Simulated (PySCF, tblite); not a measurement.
# Cl3H9NO2Si3Zn−, a complex of two parts: infrared bands, NMR shifts, interaction energy and core binding energies, part 2 of 4

tblite 0.8.0 and PySCF 2.14.0. Atoms count from 0, parts from 1. Earlier steps stand in the parts before.

### 4 NMR shieldings: PBE0/pcSseg-1

Job settings and geometry (Å):

```
{"job": {"kind": "nmr", "xc": "PBE0", "basis": "pcSseg-1"}, "charge": -1, "multiplicity": 1, "parts": [{"atoms": "0-14", "charge": 0, "multiplicity": 1}, {"atoms": "15-18", "charge": -1, "multiplicity": 1}]}
O      1.861797    -1.690847     0.476387
Si     1.210197    -0.366165     1.184004
N      0.088331     0.310139     0.038470
Si    -0.275390     1.988348     0.188579
Si    -0.939542    -0.726339    -0.937989
O     -0.374628    -2.220983    -1.077964
H      1.391703    -1.947271    -0.330707
H      2.354437     0.524780     1.358085
H      0.493973    -0.670948     2.418171
H     -1.151686     2.263745     1.335502
H      0.978982     2.720054     0.364799
H     -0.945807     2.406487    -1.045036
H     -2.294534    -0.678954    -0.383105
H     -0.856235    -0.219700    -2.307512
H     -0.415233    -2.889068    -0.348804
Cl    -0.081336    -4.057485     1.201228
Zn     2.173810    -3.547392     1.633798
Cl     2.651442    -2.638434     3.618503
Cl     3.651163    -4.761772     0.509929
```

Method: GIAO PBE0/pcSseg-1 NMR shielding, non-relativistic, gas phase.

The log of the run:

```text
coarse grid: 83352 points
cycle   1  E = -4237.6400248432  dE =  2.878e-01  |g| = 1.398e+00  |ddm| = 4.125e+00
cycle   2  E = -4237.3135172145  dE =  3.265e-01  |g| = 2.223e+00  |ddm| = 2.234e+00
cycle   3  E = -4237.9218767595  dE = -6.084e-01  |g| = 1.934e-01  |ddm| = 1.327e+00
cycle   4  E = -4237.9261948093  dE = -4.318e-03  |g| = 7.295e-02  |ddm| = 1.814e-01
cycle   5  E = -4237.9267228833  dE = -5.281e-04  |g| = 2.459e-02  |ddm| = 4.949e-02
cycle   6  E = -4237.9268344634  dE = -1.116e-04  |g| = 4.351e-03  |ddm| = 2.452e-02
cycle   7  E = -4237.9268372265  dE = -2.763e-06  |g| = 1.187e-03  |ddm| = 4.345e-03
final grid: 165816 points
cycle   8  E = -4237.9269030890  dE =  3.183e-08  |g| = 1.765e-03  |ddm| = 3.354e-03
cycle   9  E = -4237.9269023906  dE =  6.985e-07  |g| = 3.123e-03  |ddm| = 3.107e-03
cycle  10  E = -4237.9269035983  dE = -1.208e-06  |g| = 3.187e-04  |ddm| = 1.664e-03
cycle  11  E = -4237.9269036141  dE = -1.579e-08  |g| = 4.060e-05  |ddm| = 2.332e-04
cycle  12  E = -4237.9269036144  dE = -2.601e-10  |g| = 1.023e-05  |ddm| = 3.775e-05
converged SCF energy = -4237.9269036144

GIAO shielding tensors (ppm)
atom      isotropic    diamagn.    paramagn.     s11        s22        s33       span
  0 O      274.282     396.099    -121.818    236.906    259.912    326.027     89.121
  1 Si     369.733     882.809    -513.075    353.142    357.237    398.820     45.678
  2 N      235.500     337.642    -102.142    210.154    245.234    251.110     40.956
  3 Si     419.074     881.721    -462.647    370.517    403.676    483.028    112.512
  4 Si     384.674     881.892    -497.217    353.963    377.989    422.070     68.107
  5 O      253.490     394.569    -141.078    213.494    252.966    294.011     80.516
  6 H       27.375      35.746      -8.371     16.981     23.022     42.122     25.141
  7 H       26.675      31.665      -4.990     21.876     26.132     32.018     10.142
  8 H       25.862      31.829      -5.967     20.971     27.205     29.409      8.438
  9 H       27.281      30.330      -3.049     23.205     25.292     33.345     10.141
 10 H       27.223      30.637      -3.414     23.463     25.684     32.522      9.059
 11 H       27.263      30.521      -3.258     23.720     25.421     32.649      8.929
 12 H       26.404      31.112      -4.708     22.442     24.879     31.892      9.451
 13 H       26.894      31.498      -4.604     22.582     25.259     32.843     10.261
 14 H       22.737      29.280      -6.543      8.417     12.173     47.623     39.206
 15 Cl    1006.356    1150.210    -143.854    932.597   1024.037   1062.433    129.837
 16 Zn    1628.554    2521.905    -893.351   1370.737   1647.914   1867.012    496.275
 17 Cl    1055.544    1147.793     -92.249    996.769   1059.772   1110.092    113.323
 18 Cl    1070.692    1147.286     -76.593   1035.438   1063.161   1113.478     78.040

== part 1 alone, relaxed ==
coarse grid: 13688 points
cycle   1  E = -1078.3521023280  dE =  6.065e-01  |g| = 1.020e+00  |ddm| = 3.532e+00
cycle   2  E = -1078.1285276187  dE =  2.236e-01  |g| = 1.486e+00  |ddm| = 1.851e+00
cycle   3  E = -1078.5345096839  dE = -4.060e-01  |g| = 7.225e-02  |ddm| = 1.271e+00
cycle   4  E = -1078.5354069203  dE = -8.972e-04  |g| = 3.325e-02  |ddm| = 8.436e-02
cycle   5  E = -1078.5355718831  dE = -1.650e-04  |g| = 1.474e-02  |ddm| = 3.402e-02
cycle   6  E = -1078.5356178388  dE = -4.596e-05  |g| = 1.559e-03  |ddm| = 1.393e-02
cycle   7  E = -1078.5356183446  dE = -5.059e-07  |g| = 5.980e-04  |ddm| = 2.046e-03
final grid: 117536 points
cycle   8  E = -1078.5854309634  dE = -1.533e-05  |g| = 7.983e-03  |ddm| = 1.583e-02
cycle   9  E = -1078.5854127292  dE =  1.823e-05  |g| = 1.266e-02  |ddm| = 1.420e-02
cycle  10  E = -1078.5854420791  dE = -2.935e-05  |g| = 5.676e-04  |ddm| = 9.034e-03
cycle  11  E = -1078.5854421302  dE = -5.115e-08  |g| = 2.933e-04  |ddm| = 7.167e-04
cycle  12  E = -1078.5854421470  dE = -1.677e-08  |g| = 2.375e-05  |ddm| = 2.166e-04
cycle  13  E = -1078.5854421471  dE = -1.014e-10  |g| = 5.242e-06  |ddm| = 2.930e-05
converged SCF energy = -1078.5854421471

GIAO shielding tensors (ppm)
atom      isotropic    diamagn.    paramagn.     s11        s22        s33       span
  0 O      280.800     391.194    -110.393    256.297    268.982    317.122     60.825
  1 Si     372.170     881.229    -509.059    345.534    376.129    394.847     49.313
  2 N      228.435     336.859    -108.424    194.017    242.614    248.673     54.656
  3 Si     414.205     880.763    -466.558    372.169    397.528    472.918    100.749
  4 Si     373.420     880.856    -507.436    350.328    361.422    408.510     58.182
  5 O      296.726     390.819     -94.093    255.236    277.898    357.042    101.806
  6 H       29.874      33.087      -3.212     23.486     25.067     41.069     17.583
  7 H       26.463      30.676      -4.213     22.403     25.343     31.644      9.241
  8 H       26.606      30.369      -3.763     22.906     24.873     32.038      9.133
  9 H       27.154      29.357      -2.203     23.211     25.144     33.105      9.893
 10 H       27.109      29.872      -2.763     23.830     25.644     31.851      8.021
 11 H       27.128      29.592      -2.465     23.731     25.474     32.177      8.446
 12 H       26.254      30.000      -3.746     22.475     24.704     31.583      9.108
 13 H       26.581      30.522      -3.941     22.918     24.948     31.876      8.958
 14 H       28.423      33.329      -4.906     17.161     25.024     43.085     25.925

== part 2 alone, relaxed ==
coarse grid: 26392 points
cycle   1  E = -3159.1855600764  dE = -4.542e-01  |g| = 1.026e+00  |ddm| = 2.057e+00
cycle   2  E = -3159.0259618569  dE =  1.596e-01  |g| = 1.792e+00  |ddm| = 1.540e+00
cycle   3  E = -3159.3119765734  dE = -2.860e-01  |g| = 1.227e-01  |ddm| = 8.209e-01
cycle   4  E = -3159.3147351686  dE = -2.759e-03  |g| = 4.323e-02  |ddm| = 1.608e-01
cycle   5  E = -3159.3150272891  dE = -2.921e-04  |g| = 4.962e-03  |ddm| = 3.631e-02
cycle   6  E = -3159.3150331976  dE = -5.908e-06  |g| = 1.782e-03  |ddm| = 6.877e-03
final grid: 48280 points
cycle   7  E = -3159.3151367470  dE =  1.401e-07  |g| = 2.492e-03  |ddm| = 3.942e-03
cycle   8  E = -3159.3151355396  dE =  1.207e-06  |g| = 4.682e-03  |ddm| = 4.586e-03
cycle   9  E = -3159.3151378163  dE = -2.277e-06  |g| = 5.288e-04  |ddm| = 2.131e-03
cycle  10  E = -3159.3151378795  dE = -6.317e-08  |g| = 2.996e-05  |ddm| = 4.882e-04
cycle  11  E = -3159.3151378796  dE = -1.123e-10  |g| = 3.577e-06  |ddm| = 2.852e-05
converged SCF energy = -3159.3151378796

GIAO shielding tensors (ppm)
atom      isotropic    diamagn.    paramagn.     s11        s22        s33       span
  0 Cl    1053.718    1148.324     -94.606   1000.101   1051.307   1109.746    109.645
  1 Zn    1613.293    2522.918    -909.625   1311.696   1763.708   1764.474    452.777
  2 Cl    1053.986    1148.322     -94.335   1000.282   1051.771   1109.906    109.625
  3 Cl    1053.802    1148.323     -94.522   1000.151   1051.448   1109.806    109.655
```

Wall time 2.1 min (1 thread of Arm Neoverse V2, shared host); peak memory 1.5 GiB.

The references, computed at this level on geometries of the same kind, shield at (ppm): ¹H TMS 31.72, ²⁹Si TMS 349.2, ¹⁵N NH3 267.7, ¹⁷O H2O 336.1, ³⁵Cl HCl 950. Their shielding less the atom's gives the shift. The references are single molecules in the gas phase, so shifts against H2O, NH3, PH3, H3PO4 or CFCl3 are not on the usual liquid scales and can be off by tens of ppm.

```
atoms                           environment  σ (ppm)  δ (ppm)
  H14    hydrogen on an oxygen bonded to Si    22.74     8.98
   H8  hydrogen on a silicon bonded to N, O    25.86     5.86
  H12  hydrogen on a silicon bonded to N, O    26.40     5.31
   H7  hydrogen on a silicon bonded to N, O    26.68     5.04
  H13  hydrogen on a silicon bonded to N, O    26.89     4.82
  H10     hydrogen on a silicon bonded to N    27.22     4.49
  H11     hydrogen on a silicon bonded to N    27.26     4.45
   H9     hydrogen on a silicon bonded to N    27.28     4.44
   H6    hydrogen on an oxygen bonded to Si    27.38     4.34
   O5                oxygen bonded to Si, H    253.5     82.6
   O0                oxygen bonded to Si, H    274.3     61.8
  Si1           silicon bonded to N, O, 2 H    369.7    -20.6
  Si4           silicon bonded to N, O, 2 H    384.7    -35.5
  Si3              silicon bonded to N, 3 H    419.1    -69.9
   N2               nitrogen bonded to 3 Si    235.5     32.2
 Cl15                 chlorine bonded to Zn     1006      -57
 Cl17                 chlorine bonded to Zn     1056     -106
 Cl18                 chlorine bonded to Zn     1071     -121
 Zn16                     Zn bonded to 3 Cl     1629        –
```

Charges from the same density, by scheme (e):

```
atoms  Mulliken    IAO  Hirshfeld  ESP fit
   O0     -0.62  -0.82      -0.25    -0.62
  Si1      0.92   1.10       0.40     0.75
   N2     -1.09  -1.07      -0.36    -0.61
  Si3      0.63   0.74       0.34     0.46
  Si4      0.95   1.11       0.41     0.78
   O5     -0.60  -0.79      -0.29    -0.69
 Cl15     -0.61  -0.71      -0.35    -0.57
 Zn16      0.86   1.39       0.35     0.73
 Cl17     -0.58  -0.78      -0.42    -0.55
 Cl18     -0.59  -0.79      -0.45    -0.57
```

Mayer bond orders: O0–Si1 0.91, Si1–N2 0.86, N2–Si3 0.96, N2–Si4 0.84, Si4–O5 1.07, Cl15–Zn16 0.45, Zn16–Cl17 0.63, Zn16–Cl18 0.66.

Against the parts alone, each relaxed by itself:

```
atom  σ alone (ppm)  σ in the cluster  shift on binding (ppm)
Cl15        1053.72           1006.36                  +47.36
  O5         296.73            253.49                  +43.24
Cl18        1053.80           1070.69                  -16.89
Zn16        1613.29           1628.55                  -15.26
 Si4         373.42            384.67                  -11.25
 H14          28.42             22.74                   +5.69
  H6          29.87             27.38                   +2.50
  H8          26.61             25.86                   +0.74
 H13          26.58             26.89                   -0.31
```

### 5 Interaction energy: PBE0-D3(BJ)/def2-SVPD

The job, as its differences from that of step 4:

```diff
@@ -1,2 +1,2 @@
-{"job": {"kind": "nmr", "xc": "PBE0", "basis": "pcSseg-1"}, "charge": -1, "multiplicity": 1, "parts": [{"atoms": "0-14", "charge": 0, "multiplicity": 1}, {"atoms": "15-18", "charge": -1, "multiplicity": 1}]}
+{"job": {"kind": "inter", "xc": "PBE0", "basis": "def2-SVPD", "disp": "d3bj", "pairs": false}, "charge": -1, "multiplicity": 1, "parts": [{"atoms": "0-14", "charge": 0, "multiplicity": 1}, {"atoms": "15-18", "charge": -1, "multiplicity": 1}]}
 O      1.861797    -1.690847     0.476387
```

With the program's defaults for keys left out, this is: PBE0-D3(BJ)/def2-SVPD interaction energy, counterpoise and uncorrected, gas phase.

The log of the run:

```text
part 1, own basis, geometry of the cluster
coarse grid: 13688 points
cycle   1  E = -1077.9024095223  dE =  5.821e-01  |g| = 9.623e-01  |ddm| = 4.999e+00
cycle   2  E = -1077.6543070946  dE =  2.481e-01  |g| = 1.465e+00  |ddm| = 2.747e+00
cycle   3  E = -1078.0777549625  dE = -4.234e-01  |g| = 7.519e-02  |ddm| = 1.648e+00
cycle   4  E = -1078.0788400703  dE = -1.085e-03  |g| = 3.738e-02  |ddm| = 1.453e-01
cycle   5  E = -1078.0790847401  dE = -2.447e-04  |g| = 1.403e-02  |ddm| = 5.479e-02
cycle   6  E = -1078.0791287853  dE = -4.405e-05  |g| = 1.942e-03  |ddm| = 1.946e-02
cycle   7  E = -1078.0791296612  dE = -8.760e-07  |g| = 6.364e-04  |ddm| = 4.062e-03
final grid: 117536 points
cycle   8  E = -1078.2189888155  dE = -2.411e-05  |g| = 7.668e-03  |ddm| = 8.570e-02
cycle   9  E = -1078.2189689234  dE =  1.989e-05  |g| = 1.260e-02  |ddm| = 2.079e-02
cycle  10  E = -1078.2190002770  dE = -3.135e-05  |g| = 4.498e-04  |ddm| = 1.263e-02
cycle  11  E = -1078.2190003125  dE = -3.551e-08  |g| = 2.583e-04  |ddm| = 8.644e-04
cycle  12  E = -1078.2190003268  dE = -1.421e-08  |g| = 3.173e-05  |ddm| = 3.775e-04
cycle  13  E = -1078.2190003271  dE = -3.006e-10  |g| = 6.090e-06  |ddm| = 7.153e-05
converged SCF energy = -1078.2190003271

part 2, own basis, geometry of the cluster
coarse grid: 26392 points
cycle   1  E = -3158.8129923404  dE = -4.774e-01  |g| = 6.507e-01  |ddm| = 2.403e+00
cycle   2  E = -3158.7481664824  dE =  6.483e-02  |g| = 9.175e-01  |ddm| = 1.690e+00
cycle   3  E = -3158.9070629101  dE = -1.589e-01  |g| = 6.822e-02  |ddm| = 9.381e-01
cycle   4  E = -3158.9079994280  dE = -9.365e-04  |g| = 1.507e-02  |ddm| = 8.554e-02
cycle   5  E = -3158.9080350431  dE = -3.562e-05  |g| = 3.700e-03  |ddm| = 1.563e-02
cycle   6  E = -3158.9080394359  dE = -4.393e-06  |g| = 4.585e-04  |ddm| = 4.491e-03
final grid: 48280 points
cycle   7  E = -3158.9080187548  dE = -4.680e-08  |g| = 4.262e-04  |ddm| = 1.268e-03
cycle   8  E = -3158.9080187517  dE =  3.123e-09  |g| = 4.291e-04  |ddm| = 8.714e-04
cycle   9  E = -3158.9080188072  dE = -5.555e-08  |g| = 3.760e-05  |ddm| = 4.693e-04
cycle  10  E = -3158.9080188075  dE = -2.474e-10  |g| = 7.401e-06  |ddm| = 3.921e-05
converged SCF energy = -3158.9080188075

part 1, own basis, relaxed alone
coarse grid: 13688 points
cycle   1  E = -1077.9106553600  dE =  5.751e-01  |g| = 9.620e-01  |ddm| = 4.851e+00
cycle   2  E = -1077.6673738339  dE =  2.433e-01  |g| = 1.459e+00  |ddm| = 2.630e+00
cycle   3  E = -1078.0847252692  dE = -4.174e-01  |g| = 7.214e-02  |ddm| = 1.545e+00
cycle   4  E = -1078.0857045940  dE = -9.793e-04  |g| = 3.619e-02  |ddm| = 1.463e-01
cycle   5  E = -1078.0859362375  dE = -2.316e-04  |g| = 1.386e-02  |ddm| = 5.236e-02
cycle   6  E = -1078.0859804719  dE = -4.423e-05  |g| = 1.890e-03  |ddm| = 2.025e-02
cycle   7  E = -1078.0859813170  dE = -8.451e-07  |g| = 5.676e-04  |ddm| = 3.815e-03
final grid: 117536 points
cycle   8  E = -1078.2261372404  dE = -1.733e-05  |g| = 7.430e-03  |ddm| = 6.635e-02
cycle   9  E = -1078.2261181687  dE =  1.907e-05  |g| = 1.227e-02  |ddm| = 1.923e-02
cycle  10  E = -1078.2261480593  dE = -2.989e-05  |g| = 4.638e-04  |ddm| = 1.215e-02
cycle  11  E = -1078.2261481019  dE = -4.252e-08  |g| = 2.240e-04  |ddm| = 8.636e-04
cycle  12  E = -1078.2261481123  dE = -1.048e-08  |g| = 2.824e-05  |ddm| = 2.837e-04
cycle  13  E = -1078.2261481126  dE = -2.369e-10  |g| = 4.219e-06  |ddm| = 6.140e-05
converged SCF energy = -1078.2261481126

part 2, own basis, relaxed alone
coarse grid: 26392 points
cycle   1  E = -3158.8219925057  dE = -4.613e-01  |g| = 6.473e-01  |ddm| = 2.415e+00
cycle   2  E = -3158.7626614551  dE =  5.933e-02  |g| = 9.063e-01  |ddm| = 1.687e+00
cycle   3  E = -3158.9127371348  dE = -1.501e-01  |g| = 6.967e-02  |ddm| = 9.226e-01
cycle   4  E = -3158.9137145354  dE = -9.774e-04  |g| = 1.339e-02  |ddm| = 8.585e-02
cycle   5  E = -3158.9137416924  dE = -2.716e-05  |g| = 3.449e-03  |ddm| = 1.443e-02
cycle   6  E = -3158.9137455242  dE = -3.832e-06  |g| = 4.294e-04  |ddm| = 4.337e-03
final grid: 48280 points
cycle   7  E = -3158.9138212566  dE = -7.874e-08  |g| = 3.993e-04  |ddm| = 1.465e-03
cycle   8  E = -3158.9138212584  dE = -1.775e-09  |g| = 3.811e-04  |ddm| = 7.632e-04
cycle   9  E = -3158.9138213019  dE = -4.355e-08  |g| = 3.265e-05  |ddm| = 3.967e-04
cycle  10  E = -3158.9138213021  dE = -2.292e-10  |g| = 9.302e-06  |ddm| = 4.099e-05
converged SCF energy = -3158.9138213021

cluster
final grid: 165816 points
cycle   1  E = -4237.1648237863  dE = -4.317e-02  |g| = 1.025e-01  |ddm| = 4.561e+00
cycle   2  E = -4237.1649612724  dE = -1.375e-04  |g| = 1.169e-01  |ddm| = 6.162e-01
cycle   3  E = -4237.1676095556  dE = -2.648e-03  |g| = 2.242e-02  |ddm| = 1.940e-01
cycle   4  E = -4237.1677037527  dE = -9.420e-05  |g| = 4.913e-03  |ddm| = 4.418e-02
cycle   5  E = -4237.1677100463  dE = -6.294e-06  |g| = 1.777e-03  |ddm| = 1.623e-02
cycle   6  E = -4237.1677106382  dE = -5.919e-07  |g| = 7.268e-04  |ddm| = 3.609e-03
cycle   7  E = -4237.1677107550  dE = -1.168e-07  |g| = 1.124e-04  |ddm| = 1.175e-03
cycle   8  E = -4237.1677107580  dE = -3.053e-09  |g| = 3.871e-05  |ddm| = 2.798e-04
cycle   9  E = -4237.1677107583  dE = -2.765e-10  |g| = 1.608e-05  |ddm| = 6.933e-05
converged SCF energy = -4237.1677107583

part 1 in the basis of the cluster
final grid: 165816 points
cycle   1  E = -1078.2204228270  dE = -1.431e-03  |g| = 2.332e-03  |ddm| = 1.910e+00
cycle   2  E = -1078.2204248759  dE = -2.049e-06  |g| = 9.993e-04  |ddm| = 7.521e-02
cycle   3  E = -1078.2204249556  dE = -7.972e-08  |g| = 8.529e-04  |ddm| = 5.580e-03
cycle   4  E = -1078.2204251089  dE = -1.534e-07  |g| = 2.145e-04  |ddm| = 1.315e-03
cycle   5  E = -1078.2204251188  dE = -9.852e-09  |g| = 2.122e-05  |ddm| = 3.294e-04
cycle   6  E = -1078.2204251189  dE = -1.119e-10  |g| = 5.671e-06  |ddm| = 5.579e-05
converged SCF energy = -1078.2204251189

part 2 in the basis of the cluster
final grid: 165816 points
cycle   1  E = -3158.9149254252  dE = -6.913e-03  |g| = 1.138e-02  |ddm| = 3.681e+00
cycle   2  E = -3158.9149381825  dE = -1.276e-05  |g| = 1.053e-02  |ddm| = 2.266e-01
cycle   3  E = -3158.9149502831  dE = -1.210e-05  |g| = 3.065e-03  |ddm| = 1.614e-02
cycle   4  E = -3158.9149512297  dE = -9.466e-07  |g| = 7.587e-04  |ddm| = 1.335e-02
cycle   5  E = -3158.9149513955  dE = -1.658e-07  |g| = 1.268e-04  |ddm| = 1.767e-03
cycle   6  E = -3158.9149513995  dE = -4.010e-09  |g| = 2.233e-05  |ddm| = 4.069e-04
cycle   7  E = -3158.9149513996  dE = -1.364e-10  |g| = 4.589e-06  |ddm| = 6.265e-05
converged SCF energy = -3158.9149513996

Interaction energy (kcal/mol)
  counterpoise      -25.110
  uncorrected       -30.364
  dispersion part    -4.820
  deformation         8.072
  binding           -17.038

Decomposition of the uncorrected value (kcal/mol)
  electrostatic     -50.457
  Pauli              53.814
  orbital           -28.901
  dispersion         -4.820

Charge of each part in the cluster: 0.007 -1.007
```

Wall time 2.4 min (1 thread of Arm Neoverse V2, shared host); peak memory 0.9 GiB.

Contacts at this geometry (a selection, picked against the atoms' radii; other short pairs can be missing):

```
     atoms  distance (Å)  kind (by distance and angle)  angle (°)
H14···Cl15          1.97                 hydrogen bond        167
 Zn16···O0          2.21                  coordination          –
 H6···Zn16          2.65  inside the van der Waals sum          –
```

The decomposition goes in steps from the parts' own densities: electrostatics between them unchanged, then the rise on making their orbitals orthogonal (called Pauli here; it holds the exchange-correlation between the parts too, so it can be small or negative at long range), then orbital relaxation, then the dispersion term. Charges of the parts share the cluster's density out in proportion to the parts' own densities.

The SCF energies in the log hold no dispersion term; the tabulated energies do.

The parts:

```
part                   SMILES  deformation (kcal/mol)  HOMO alone (eV)  charge in the cluster (e)
   1  O[SiH2]N([SiH3])[SiH2]O                    4.43            -7.69                      0.007
   2      [Cl][Zn-]([Cl])[Cl]                    3.64            -4.15                     -1.007
```

(Continued in part 3 of 4.)
